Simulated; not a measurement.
# SnO: the cost of one run

Computed with an electronic-structure code (DFT PBE+D3(BJ), scalar-relativistic, plane waves, PAW, unless a step's input says otherwise).

5 further runs of the same task are left out: 5 set aside as unsound or not needed.

## Step 1: The starting structure

Symmetry: P2_1/m, No. 11, monoclinic system. Conventional cell: a = 3.936 Å, b = 3.377 Å, c = 22.828 Å, α = 90.00°, β = 90.00°, γ = 90.00°. Sn (site symmetry m) is surrounded by 3 O at 2.14 to 2.17 Å. Around O (site symmetry m) lie 3 Sn at 2.14 to 2.17 Å.

As a file:

```
CELL_PARAMETERS angstrom
3.93600 0.00000 0.00000
0.00000 3.37692 0.00000
0.00000 0.00000 22.82812
ATOMIC_POSITIONS crystal
Sn 0.12879 0.25000 0.31383
Sn 0.62879 0.75000 0.19713
O 0.43121 0.75000 0.28465
O 0.93121 0.25000 0.22630
Sn 0.62879 0.25000 0.61670
Sn 0.12879 0.75000 0.50000
O 0.32638 0.75000 0.58752
O 0.82638 0.25000 0.52918
```

This is the geometry of the first run shown, built on a cell relaxed beforehand with the same method.

## Step 2: Plan of the line

Atoms count from 1 in the order of the input.

The upper layer of a bilayer is slid over the lower one; relaxed at each slide: nothing; the origin of the map has Sn6 above Sn1; the distance between the facing planes is held at 4.25 Å.

First coordinate, slide of the upper layer along the first cell vector, from Sn6 above Sn1: 6 values from 0.000 to 0.833, periodic. Second coordinate, slide of the upper layer along the second cell vector, from Sn6 above Sn1: 6 values from 0.000 to 0.833, periodic.

Nothing else is relaxed. Points are written as (first, second).

The two vectors of the plane (Å): (3.936, 0.000, 0.000); (0.000, 3.377, 0.000).

## Step 3: The run at (0/6, 3/6) of the map's two axes

The cell repeats along c, and a dipole correction in the vacuum removes the field between the copies.

Input file input.yaml:

```yaml
crystal:
  lattice:
    - [3.9359997327, 0.0, 0.0]
    - [0.0, 3.3769184774, 0.0]
    - [0.0, 0.0, 22.828121584]
  atoms:
    - { symbol: Sn, position: [0.1287938813, 0.25, 0.3138261186] }
    - { symbol: Sn, position: [0.6287938813, 0.75, 0.1971252862] }
    - { symbol: O, position: [0.4312061187, 0.75, 0.2846485793] }
    - { symbol: O, position: [-0.0687938813, 0.25, 0.2263028255] }
    - { symbol: Sn, position: [0.6287938813, 1.25, 0.6167008324] }
    - { symbol: Sn, position: [0.1287938813, 0.75, 0.5] }
    - { symbol: O, position: [0.3263816439, 0.75, 0.5875232931] }
    - { symbol: O, position: [0.8263816439, 1.25, 0.5291775393] }
basis:
  ecutwfc: 420
kpoints:
  mp_grid: { grid: [7, 8, 1] }
hamiltonian:
  xc: pbe
  pseudopotentials: { kind: paw, paw: { folder: soft_1 } }
  dispersion: d3bj
scf:
  occupations: { method: gaussian, width: 0.05 }
output:
  forces: true
  eigenvalues: true
efield:
  axis: 3
  dipole_correction: true
  ramp_width: 0.04
```

Command:

```console
dft run input.yaml --threads 1 --pin off --max-ram 3072MiB --backend cpu --events-out ev --progress --plain --runs-dir out
```

What time and memory should one allow on 1 thread of Intel Xeon 6975P-C (Granite Rapids), shared host?

About 17 s, with a peak of 0.59 GiB.
